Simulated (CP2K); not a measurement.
# GaH2OF (SMILES [OH][GaH][F]) at GFN2-xTB

Aim: the vertical electron affinity of GaH2OF at GFN2-xTB, from 2 runs. 

The calculation is run with CP2K 2026.2.

2 further runs of the same task are left out: 1 that didn't finish, 1 set aside as unsound or not needed.

### 1 The molecule

GaH2OF has 5 atoms, charge 0, and is taken as a singlet. As SMILES, `[OH][GaH][F]`. The shape is that of a PBE0-D4/def2-TZVP optimisation. This is one conformer, not always the lowest.

Bond lengths: O1–Ga2 1.771 Å, Ga2–F3 1.746 Å, O1–H4 0.959 Å, Ga2–H5 1.545 Å. Angles: O1–Ga2–F3 111.1°, O1–Ga2–H5 128.8°, F3–Ga2–H5 120.0°, Ga2–O1–H4 114.5°.

### 2 The energy at GFN2-xTB

calc.inp reads:

```
&GLOBAL
  PROJECT calc
  RUN_TYPE ENERGY
  PRINT_LEVEL MEDIUM
&END GLOBAL

&FORCE_EVAL
  METHOD QS
  &DFT
    CHARGE 0
    MULTIPLICITY 1
    &QS
      METHOD XTB
      EPS_DEFAULT 1.0E-10
      &XTB
        GFN_TYPE TBLITE
        &TBLITE
          METHOD GFN2
        &END TBLITE
        CHECK_ATOMIC_CHARGES F
      &END XTB
    &END QS
    &POISSON
      PERIODIC NONE
      POISSON_SOLVER ANALYTIC
    &END POISSON
    &SCF
      SCF_GUESS ATOMIC
      EPS_SCF 1.0E-07
      MAX_SCF 150
      ADDED_MOS 4
      &DIAGONALIZATION
        ALGORITHM STANDARD
      &END DIAGONALIZATION
      &MIXING
        METHOD DIRECT_P_MIXING
        ALPHA 0.4
      &END MIXING
      &SMEAR ON
        METHOD FERMI_DIRAC
        ELECTRONIC_TEMPERATURE [K] 300
      &END SMEAR
    &END SCF
    &PRINT
      &MOMENTS
        PERIODIC F
        REFERENCE COM
        MAX_MOMENT 1
      &END MOMENTS
      &MO ON
        ENERGIES T
        OCCUPATION_NUMBERS T
        NDIGITS 6
        &EACH
          QS_SCF 0
        &END EACH
        ADD_LAST NUMERIC
      &END MO
      &HIRSHFELD OFF
      &END HIRSHFELD
    &END PRINT
  &END DFT
  &SUBSYS
    &CELL
      ABC [angstrom] 12.8 13.2 11.8
      PERIODIC NONE
    &END CELL
    &COORD
      O      5.090400     5.832750     5.596350
      Ga     6.604500     6.701950     5.895750
      F      6.659100     8.199250     4.998950
      H      5.010200     5.000750     6.067350
      H      7.789800     6.298850     6.801050
    &END COORD
  &END SUBSYS
&END FORCE_EVAL
```

Command:

```
$ OMP_NUM_THREADS=1 cp2k.psmp calc.inp > calc.out
```

What it wrote, cut to the lines that bear on the results:

```text
CP2K| version string:                                       CP2K version 2026.2
[...]
 GLOBAL| Method name                                                        CP2K
[...]
 GLOBAL| Run type                                                         ENERGY
[...]
                             - Atoms:                                          5
[...]
                             - Spherical basis functions:                     19
[...]
 Number of electrons:                                                         18
[...]
  *** SCF run converged in    16 steps ***
[...]
  Fermi energy:                                                -0.31889595235954
[...]
 TB_DIPOLE| Moment [Debye]          0.83998579      -2.83872957       2.22258880
 TB_DIPOLE| Derivative [a.u.]       0.00000000       0.00000000       0.00000000
[...]
 ENERGY| Total FORCE_EVAL ( QS ) energy [hartree]            -11.105480711572183
[...]
```

It took 1.2 s on 1 thread of Intel Xeon Platinum 8375C at 2.90GHz (Ice Lake), shared host; peak memory 0.18 GiB.

### 3 The doublet anion, same level

run.inp reads:

```
&FORCE_EVAL
   METHOD Quickstep
   &DFT
      CHARGE -1
      MULTIPLICITY 2
      SPIN_POLARIZED T
      &QS
         METHOD XTB
         EPS_DEFAULT 1.0E-10
         &XTB
            GFN_TYPE TBLITE
            &TBLITE
               METHOD GFN2
            &END TBLITE
            CHECK_ATOMIC_CHARGES F
         &END XTB
      &END QS
      &POISSON
         PERIODIC NONE
         POISSON_SOLVER ANALYTIC
      &END POISSON
      &SCF
         SCF_GUESS ATOMIC
         EPS_SCF 1.0E-07
         MAX_SCF 150
         ADDED_MOS 8
         &DIAGONALIZATION
            ALGORITHM STANDARD
         &END DIAGONALIZATION
         &MIXING
            METHOD DIRECT_P_MIXING
            ALPHA 0.4
         &END MIXING
         &SMEAR ON
            METHOD FERMI_DIRAC
            ELECTRONIC_TEMPERATURE [K] 300
         &END SMEAR
      &END SCF
      &PRINT
         &MOMENTS
            PERIODIC F
            REFERENCE COM
            MAX_MOMENT 1
         &END MOMENTS
         &MO ON
            ENERGIES T
            OCCUPATION_NUMBERS T
            NDIGITS 6
            &EACH
               QS_SCF 0
            &END EACH
            ADD_LAST NUMERIC
         &END MO
         &HIRSHFELD OFF
         &END HIRSHFELD
      &END PRINT
   &END DFT
   &SUBSYS
      &CELL
         ABC 12.8 13.2 11.8
         PERIODIC NONE
      &END CELL
      &COORD
         O      5.090400     5.832750     5.596350
         Ga     6.604500     6.701950     5.895750
         F      6.659100     8.199250     4.998950
         H      5.010200     5.000750     6.067350
         H      7.789800     6.298850     6.801050
      &END COORD
   &END SUBSYS
&END FORCE_EVAL

&GLOBAL
   PROJECT run
   RUN_TYPE ENERGY
   PRINT_LEVEL MEDIUM
&END GLOBAL
```

Command:

```
$ OMP_NUM_THREADS=1 cp2k.psmp -i run.inp -o run.out
```

What it wrote, cut to the lines that bear on the results:

```text
CP2K| version string:                                       CP2K version 2026.2
[...]
 GLOBAL| Method name                                                        CP2K
[...]
 GLOBAL| Run type                                                         ENERGY
[...]
                             - Atoms:                                          5
[...]
                             - Spherical basis functions:                     19
[...]
 Number of electrons:                                                         10
[...]
  *** SCF run converged in    14 steps ***
[...]
  Fermi energy:                                                -0.02665678910759
[...]
 TB_DIPOLE| Moment [Debye]         -0.35668468      -1.30462308       0.61064112
 TB_DIPOLE| Derivative [a.u.]       0.00000000       0.00000000       0.00000000
[...]
 ENERGY| Total FORCE_EVAL ( QS ) energy [hartree]            -11.266075070454544
[...]
```

Run time: 1.3 s. Hardware: 1 thread of Intel Xeon Platinum 8375C at 2.90GHz (Ice Lake), shared host; peak memory 0.19 GiB.

### 4 Summary of results

At GFN2-xTB:

| quantity | value |
| --- | --- |
| singlet GaH2OF: total energy | -11.10548 Eh |
| singlet GaH2OF: dipole moment (from atomic charges alone) | 3.70 D |
| singlet GaH2OF: HOMO energy | -12.93 eV |
| singlet GaH2OF: LUMO energy | -7.78 eV |
| singlet GaH2OF: HOMO–LUMO gap | 5.14 eV |
| doublet anion: total energy | -11.26608 Eh |
| doublet anion: HOMO energy (highest over α and β) | -0.95 eV |
| doublet anion: LUMO energy (lowest over α and β) | -0.50 eV |
| vertical electron affinity (to the doublet anion) | 4.370 eV |

In words: At fixed nuclei the extra electron is bound by 4.37 eV (101 kcal/mol). A minimal valence basis can't be trusted even for the sign of an electron affinity. xTB total energies overstate such differences by several eV unless an empirical shift is taken off; none is applied here. The dipole (singlet GaH2OF) comes from point charges on the atoms alone, without atomic dipoles, so it is partial.
